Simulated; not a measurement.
# CmI3 (BiI3 type): how the settings move a single-point run

How sensitive is a single-point run of CmI3 (BiI3 type) to its settings? A reference run comes first, then three runs with altered input.

Method: reference: DFT PBE, scalar-relativistic, plane waves, PAW.

5 further runs of the same task are left out: 2 that didn't finish, 3 set aside as unsound or not needed.

## (1) Starting point

It takes space group R-3 (No. 148, trigonal). The conventional cell has a = 7.875 Å, b = 7.875 Å, c = 23.629 Å, α = 90.00°, β = 90.00°, γ = 120.00°. Cm (site symmetry 3) has 6 I at 3.10 Å as nearest neighbours. I (site symmetry 1) has 2 Cm at 3.10 Å as nearest neighbours.

Structure file:

```xyz
8
Lattice="3.9377 2.2734 7.8763 -3.9377 2.2734 7.8763 0.0000 -4.5468 7.8763" Properties=species:S:1:pos:R:3 pbc="T T T"
Cm    0.0000    0.0000    7.8770
Cm    0.0000    0.0000   15.7518
I    -2.5172   -0.1882    9.6771
I     1.4216   -2.0858    9.6771
I     1.0956    2.2740    9.6771
I     2.5172    0.1882   13.9517
I    -1.4216    2.0858   13.9517
I    -1.0956   -2.2740   13.9517
```

## (2) The reference run

File input.yaml:

```yaml
crystal:
  lattice:
    - [3.937683167, 2.2734224364, 7.876281852]
    - [-3.937683167, 2.2734224364, 7.876281852]
    - [0.0, -4.5468448729, 7.876281852]
  atoms:
    - { symbol: Cm, position: [0.3333641617, 0.3333641617, 0.3333641617], spin: 7.4 }
    - { symbol: Cm, position: [0.6666358418, 0.6666358418, 0.6666358418], spin: -7.4 }
    - { symbol: I, position: [0.0761208012, 0.7153714175, 0.4371454161] }
    - { symbol: I, position: [0.4371454161, 0.0761208012, 0.7153714175] }
    - { symbol: I, position: [0.7153714175, 0.4371454161, 0.0761208012] }
    - { symbol: I, position: [0.9238791356, 0.2846286282, 0.5628545979] }
    - { symbol: I, position: [0.5628545979, 0.9238791356, 0.2846286282] }
    - { symbol: I, position: [0.2846286282, 0.5628545979, 0.9238791356] }
basis:
  ecutwfc: 420
  ecutrho_ratio: 4
kpoints:
  mp_grid: { grid: [4, 4, 4] }
  band_path:
    path:
      - [[0.0, 0.0, 0.0], [-0.5, -0.5, -0.5], [-0.5, -0.22220931, -0.77779069]]
      - [[-0.22220931, 0.22220931, -0.5], [0.0, 0.0, -0.5], [0.0, 0.0, 0.0], [0.0, 0.36110465, -0.36110465]]
      - [[-0.36110465, 0.0, -0.63889535], [-0.5, 0.0, -0.5], [0.0, 0.0, 0.0]]
    npoints: 14
hamiltonian:
  xc: pbe
scf:
  occupations: { method: gaussian, width: 0.05 }
  lower_state_search: "off"
  n_extra_bands: 40
output:
  forces: true
  stress: true
  eigenvalues: true
  populations: true
  hubbard: { sites: [{ species: Cm, l: f }] }
  dos: { projected: true, de: 0.02, nscf_kmesh: { grid: [6, 6, 6] } }
  bader: true
  write_density: true
  write_potential: true
  elf: true
  volumetric_format: npy
magnetization:
  spin_polarized: true
checkpoint:
  read: start.run
  write: ck
  compress: false
  write_wavefunctions: false
  write_every: 100000
```

Started as:

```bash
$ dft run input.yaml --threads 4 --pin off --max-ram 6144MiB --backend cpu --events-out ev --progress --plain --runs-dir out
```

From the output:

```text
[...]
Basis set: ecut = 420 eV, 8307 PW (Γ), exchange–correlation on 128×128×128 points (8 copies of the dense FFT grid, shifted against one another)
[...]
Magnetic group: BNS 148.19 (UNI 1249), of the structure as read, at distance tolerance 7.5e-5 Å
k-points: 14 of 64 (time reversal used)
[...]
SCF iter   1: F=—  HF=-77476.930097 eV  |F-HF|=—  |Δ(HF+E_count)|=         —  Δρ=3.87e-7 (↑3.87e-7 ↓3.64e-7)  dr2=2.18e-9  dr2_m=8.01e-11  M=0.000 μB ∫|m|=13.987 μB  β_m=0.30  ethr=2.16e-7  ⟨swp⟩=8.5  Hψ=23127  notcnv=0  defer=6
[...]
preconditioner: auto → Resta (q_TF=auto, 2.264 Å⁻¹)  ε∞=3.1  [insulator: Δε(μ)=2.084 eV  Ē_g=9.756 eV  σ=0.050 eV  W_gap=1.00  n_scr=82 (ndim 8)  ℏωp=14.2 eV  f_vac=0.288  D(μ)=0.00/eV (n_scr^D=0)  ε∞_Penn≈3.1]
[...]
SCF iter   2: F=—  HF=-77476.930109 eV  |F-HF|=—  |Δ(HF+E_count)|=   1.13e-5  Δρ=1.46e-7 (↑1.46e-7 ↓1.39e-7)  dr2=4.14e-10  dr2_m=1.32e-11  M=0.000 μB ∫|m|=13.987 μB  β_m=0.26  ethr=1.58e-12  ⟨swp⟩=17.1  Hψ=25066  notcnv=0
SCF iter   3: F=-77476.930109 eV  HF=-77476.930109 eV  |F-HF|=2.91e-11  |Δ(HF+E_count)|=    0.00e0  Δρ=1.06e-7 (↑1.06e-7 ↓1.01e-7)  dr2=2.00e-10  dr2_m=6.94e-12  M=0.000 μB ∫|m|=13.987 μB  ethr=1.00e-12  ⟨swp⟩=4.1  Hψ=11063  notcnv=0
[...]
SCF converged after 3 iterations
Magnetization: 0.0000 μB (69.0000 up, 69.0000 down)
[...]
Free energy (F): -77476.930109 eV
[...]
E sigma→0 (E₀):  -77476.930109 eV
Fermi energy:    3.892988 eV
[...]
  P = ⅓ Tr σ = 0.0048 GPa (0.048 kbar)
[...]
```

Run time: 6.8 min. Hardware: 4 threads of Arm Neoverse V1, shared host; peak memory 4.6 GiB.

## (3) Changing settings: ecutwfc 200 eV, lower_state_search left out

File input.yaml:

```yaml
crystal:
  lattice:
    - [3.937683166985, 2.273422436425, 7.876281852005]
    - [-3.937683166985, 2.273422436425, 7.876281852005]
    - [0.0, -4.546844872901, 7.87628185199]
  atoms:
    - { symbol: Cm, position: [0.3333641617, 0.3333641617, 0.3333641617], spin: 7.0 }
    - { symbol: Cm, position: [0.6666358418, 0.6666358418, 0.6666358418], spin: -7.0 }
    - { symbol: I, position: [0.0761208012, 0.7153714175, 0.4371454161] }
    - { symbol: I, position: [0.4371454161, 0.0761208012, 0.7153714175] }
    - { symbol: I, position: [0.7153714175, 0.4371454161, 0.0761208012] }
    - { symbol: I, position: [0.9238791356, 0.2846286282, 0.5628545979] }
    - { symbol: I, position: [0.5628545979, 0.9238791356, 0.2846286282] }
    - { symbol: I, position: [0.2846286282, 0.5628545979, 0.9238791356] }
basis:
  ecutwfc: "200 eV"
  ecutrho_ratio: 4
kpoints:
  mp_grid: { grid: [4, 4, 4] }
hamiltonian:
  xc: pbe
scf:
  occupations: { method: gaussian, width: 0.05 }
output:
  forces: true
  stress: true
magnetization:
  spin_polarized: true
```

Started as:

```bash
$ dft run input.yaml --threads 4 --pin off --max-ram 6144MiB --backend cpu --events-out ev --progress --plain --runs-dir out
```

What it wrote:

```text
Warning: basis.ecutwfc = 200 eV is below the records' recommended 420 eV, and the density's cutoff is lower with it unless basis.ecutrho_ratio is high enough to keep the records' density cutoff: compare with a run at a higher cutoff
Warning: basis.ecutrho_ratio = 4 (ecutrho = 800 eV) is below the records' recommended 1680 eV
Warning: RAYON_NUM_THREADS=4 ignored (pool sized by the plan → 4); use --threads N
Engine: dft, aarch64-unknown-linux-gnu
Pseudopotentials: kind: paw
Pseudopotential: Cm, paw, valence charge 18, recommended cutoff 420 eV (normal), Cm.paw
Pseudopotential: I, paw, valence charge 17, recommended cutoff 420 eV (normal), I.paw
Functional definition: PBE
  parameter kappa = 0.804
  parameter beta = 0.06672455060314922
  exchange = pbe_x(kappa = kappa, mu = beta*pi^2/3)
  correlation = pbe_c(beta = beta)
Crystal: 8 atoms, lattice volume = 423.052 Å³
Basis set: ecut = 200 eV, 2707 PW (Γ), exchange–correlation on 90×90×90 points (8 copies of the dense FFT grid, shifted against one another)
Bands: 92, of which v1, the nominal top of the filled ones, is band 69 counted from 1 (68 counted from 0)
Symmetry: 3 space group operations
Space group: R3 (ITA 146), of the structure as read, at distance tolerance 7.5e-5 Å
Magnetic group: BNS 148.19 (UNI 1249), of the structure as read, at distance tolerance 7.5e-5 Å
k-points: 14 of 64 (time reversal used)
Non-local potential: Cm, projectors of the file, l = 0: 3, l = 1: 2, l = 2: 2, l = 3: 3
Non-local potential: I, projectors of the file, l = 0: 2, l = 1: 2, l = 2: 2, l = 3: 2
PAW form: soft (Blöchl's): semilocal exchange-correlation on the pseudo side does not see the compensation charge
PAW one-centre angular grid: Cm, 590 points (default); XC on 64 Gauss nodes
PAW one-centre angular grid: I, 590 points (default); XC on 64 Gauss nodes
Initial density: superposition of atomic densities (chi_scale 0.1, normalization cell, long waves kept (reshape's long-wave potential 0.16 eV rms))
Starting moments: Σ|m| = 14 μB on 2 of 8 sites
Starting magnetic order: antiferromagnet; an inversion exchanges its spin sublattices: spin-degenerate at every k-point
Initial wavefunctions: pseudopotential atomic-orbital guess
Functional: x = pbe(κ = 0.804, μ = 0.2195149727645171), c = pbe(β = 0.06672455060314922)
SCF iter   1: F=—  HF=-77406.067512 eV  |F-HF|=—  |Δ(HF+E_count)|=         —  Δρ=3.47e-2 (↑3.47e-2 ↓3.47e-2)  dr2=3.98e1  dr2_m=4.94e-1  M=0.000 μB ∫|m|=14.780 μB  β_m=0.30  ethr=3.10e-3  ⟨swp⟩=6.0  Hψ=9404  notcnv=0  defer=24
Mixer restart at iter 1: flushing history
preconditioner: auto → Resta (q_TF=auto, 2.264 Å⁻¹)  ε∞=5.2  [insulator: Δε(μ)=1.276 eV  Ē_g=6.953 eV  σ=0.050 eV  W_gap=1.00  n_scr=82 (ndim 8)  ℏωp=14.2 eV  f_vac=0.273  D(μ)=0.00/eV (n_scr^D=0)  ε∞_Penn≈5.2]
spin=Collinear: Resta preconditioning applied to the charge; magnetization (m = ρ↑ − ρ↓) channel mixes plain (no charge-response kernel on spin).
SCF iter   2: F=—  HF=-77397.654852 eV  |F-HF|=—  |Δ(HF+E_count)|=    8.41e0  Δρ=1.98e-2 (↑1.98e-2 ↓1.98e-2)  dr2=9.45e0  dr2_m=1.79e-1  M=0.000 μB ∫|m|=14.466 μB  β_m=0.48  ethr=3.10e-3  ⟨swp⟩=2.7  Hψ=5082  notcnv=0  defer=448
SCF iter   3: F=—  HF=-77394.788241 eV  |F-HF|=—  |Δ(HF+E_count)|=    2.87e0  Δρ=5.02e-3 (↑5.02e-3 ↓5.02e-3)  dr2=7.26e-1  dr2_m=1.14e-2  M=0.000 μB ∫|m|=14.148 μB  β_m=0.61  ethr=3.10e-3  ⟨swp⟩=2.0  Hψ=4676  notcnv=0  defer=448
SCF iter   4: F=—  HF=-77394.937354 eV  |F-HF|=—  |Δ(HF+E_count)|=   1.49e-1  Δρ=2.20e-3 (↑2.20e-3 ↓2.20e-3)  dr2=1.13e-1  dr2_m=6.36e-3  M=0.000 μB ∫|m|=13.994 μB  β_m=0.78  ethr=5.26e-4  ⟨swp⟩=2.0  Hψ=4032  notcnv=0  defer=448
SCF iter   5: F=—  HF=-77394.950890 eV  |F-HF|=—  |Δ(HF+E_count)|=   1.35e-2  Δρ=6.84e-4 (↑6.84e-4 ↓6.84e-4)  dr2=5.28e-3  dr2_m=1.05e-3  M=0.000 μB ∫|m|=13.912 μB  β_m=0.89  ethr=8.22e-5  ⟨swp⟩=2.0  Hψ=4704  notcnv=0  defer=448
SCF iter   6: F=—  HF=-77394.954179 eV  |F-HF|=—  |Δ(HF+E_count)|=   3.29e-3  Δρ=1.39e-4 (↑1.39e-4 ↓1.39e-4)  dr2=7.63e-4  dr2_m=2.61e-6  M=0.000 μB ∫|m|=13.897 μB  β_m=0.94  ethr=3.83e-6  ⟨swp⟩=2.0  Hψ=3836  notcnv=0  defer=448
SCF iter   7: F=—  HF=-77394.954790 eV  |F-HF|=—  |Δ(HF+E_count)|=   6.10e-4  Δρ=4.77e-5 (↑4.75e-5 ↓4.77e-5)  dr2=6.98e-5  dr2_m=2.99e-7  M=0.000 μB ∫|m|=13.893 μB  β_m=0.94  ethr=5.53e-7  ⟨swp⟩=2.0  Hψ=3612  notcnv=0  defer=448
SCF iter   8: F=—  HF=-77394.954991 eV  |F-HF|=—  |Δ(HF+E_count)|=   2.01e-4  Δρ=1.80e-5 (↑1.80e-5 ↓1.80e-5)  dr2=6.22e-6  dr2_m=3.17e-7  M=0.000 μB ∫|m|=13.893 μB  β_m=0.97  ethr=5.06e-8  ⟨swp⟩=2.0  Hψ=3444  notcnv=0  defer=448
SCF iter   9: F=—  HF=-77394.955013 eV  |F-HF|=—  |Δ(HF+E_count)|=   2.22e-5  Δρ=6.08e-6 (↑6.08e-6 ↓6.04e-6)  dr2=1.04e-6  dr2_m=5.20e-8  M=0.000 μB ∫|m|=13.894 μB  β_m=0.99  ethr=4.51e-9  ⟨swp⟩=2.0  Hψ=4508  notcnv=0  defer=448
SCF iter  10: F=—  HF=-77394.955014 eV  |F-HF|=—  |Δ(HF+E_count)|=   9.64e-7  Δρ=1.57e-6 (↑1.57e-6 ↓1.57e-6)  dr2=1.09e-7  dr2_m=4.12e-10  M=0.000 μB ∫|m|=13.894 μB  β_m=0.99  ethr=7.52e-10  ⟨swp⟩=2.0  Hψ=3612  notcnv=0  defer=448
SCF iter  11: F=—  HF=-77394.955014 eV  |F-HF|=—  |Δ(HF+E_count)|=   7.02e-8  Δρ=2.37e-6 (↑2.32e-6 ↓2.37e-6)  dr2=1.11e-7  dr2_m=8.56e-9  M=0.000 μB ∫|m|=13.894 μB  β_m=1.00  ethr=7.92e-11  ⟨swp⟩=2.0  Hψ=3612  notcnv=0  defer=448
SCF iter  12: F=-77394.955014 eV  HF=-77394.955014 eV  |F-HF|=7.52e-9  |Δ(HF+E_count)|=   1.10e-8  Δρ=8.76e-7 (↑8.76e-7 ↓8.58e-7)  dr2=1.29e-8  dr2_m=1.36e-9  M=0.000 μB ∫|m|=13.894 μB  ethr=7.25e-11  ⟨swp⟩=2.0  Hψ=5815  notcnv=0
SCF 1 converged in 12 iterations: F = -77394.955014 eV  dr2 = 1.29e-8
SCF converged after 12 iterations
Magnetization: 0.0000 μB (69.0000 up, 69.0000 down)
Absolute magnetization: 13.8950 μB (∫|ρ↑−ρ↓|, with the PAW one-centre terms)
Spin contamination: 6.9932 ħ² per cell (⟨S²⟩ above its minimum at these occupations)
Per-site moments (μB) at R_I (Å): [(6.709677067311702, 1.27884500359161), (-6.709676644458797, 1.2788448674124842), (3.400070754194785e-5, 1.2788448674124846), (3.4000707542935895e-5, 1.2788448674124842), (3.400070754289633e-5, 1.2788448674124848), (-3.410805181405416e-5, 1.27884500359161), (-3.410805181365937e-5, 1.2788450035916108), (-3.4108051813877685e-5, 1.2788450035916108)]
Free energy (F): -77394.955014 eV
Harris-Foulkes:  -77394.955014 eV  (|F-HF|=7.52e-9)
Internal energy: -77394.955014 eV  (E = F + TS)
E sigma→0 (E₀):  -77394.955014 eV
Fermi energy:    3.443117 eV
--- Per-component energies (eV) ---
  E_band       = -2924.508815
  E_kinetic    = 2072.875055
  E_local      = -21166.864615  (includes V_loc(G=0)·N_el)
  E_nonlocal   = 920.139158
  E_hartree    = 9996.124356
  E_xc         = -1155.777277
  E_vxc        = -1198.586772  (∫ρ·V_xc dr)
  E_paw        = -56700.056455  (= ΣΔE_a)
  E_vpaw       = -3544.247376  (= ΣTr[D̂ρ^β])
  E_aug_tail   = -0.065792  (compensation charges beyond the density's cutoff)
  E_ewald      = -11361.329445
  E_smearing   = -0.000000  (= −TS)
  E_closure    = 0.000000  (closes the sum)
  Σ components = -77394.955014   (vs F -77394.955014, Δ=0.00e0)
--- Forces (eV/Å), atoms counted from 1 ---
  atom   1  Cm     0.00000000     0.00000000    -0.01628314
  atom   2  Cm    -0.00000000    -0.00000000     0.01628321
  atom   3  I      0.02713279    -0.08901379    -0.28685638
  atom   4  I      0.06352181     0.06800458    -0.28685638
  atom   5  I     -0.09065460     0.02100921    -0.28685638
  atom   6  I     -0.02713212     0.08901411     0.28685650
  atom   7  I     -0.06352242    -0.06800416     0.28685650
  atom   8  I      0.09065454    -0.02100995     0.28685650
  max |Σ_I F_I| component: 4.39e-7 eV/Å
--- Stress (GPa, compression-positive) ---
       -0.795362       0.000000      -0.000000
       -0.000000      -0.795362       0.000000
       -0.000000       0.000000      -1.481281
  P = ⅓ Tr σ = -1.0240 GPa (-10.240 kbar)
```

Caution: an open 5f shell can settle in several states, and this one may not be the lowest; without spin-orbit coupling the 5f moments are spin alone, and levels and order of states can change in kind.

Wall time 15 s (4 threads of Arm Neoverse V1, shared host); peak memory 0.76 GiB.

The log warns that the cutoff is under what these potentials recommend, so the shift holds truncation error.

(Part 1 of 2 ends here.)
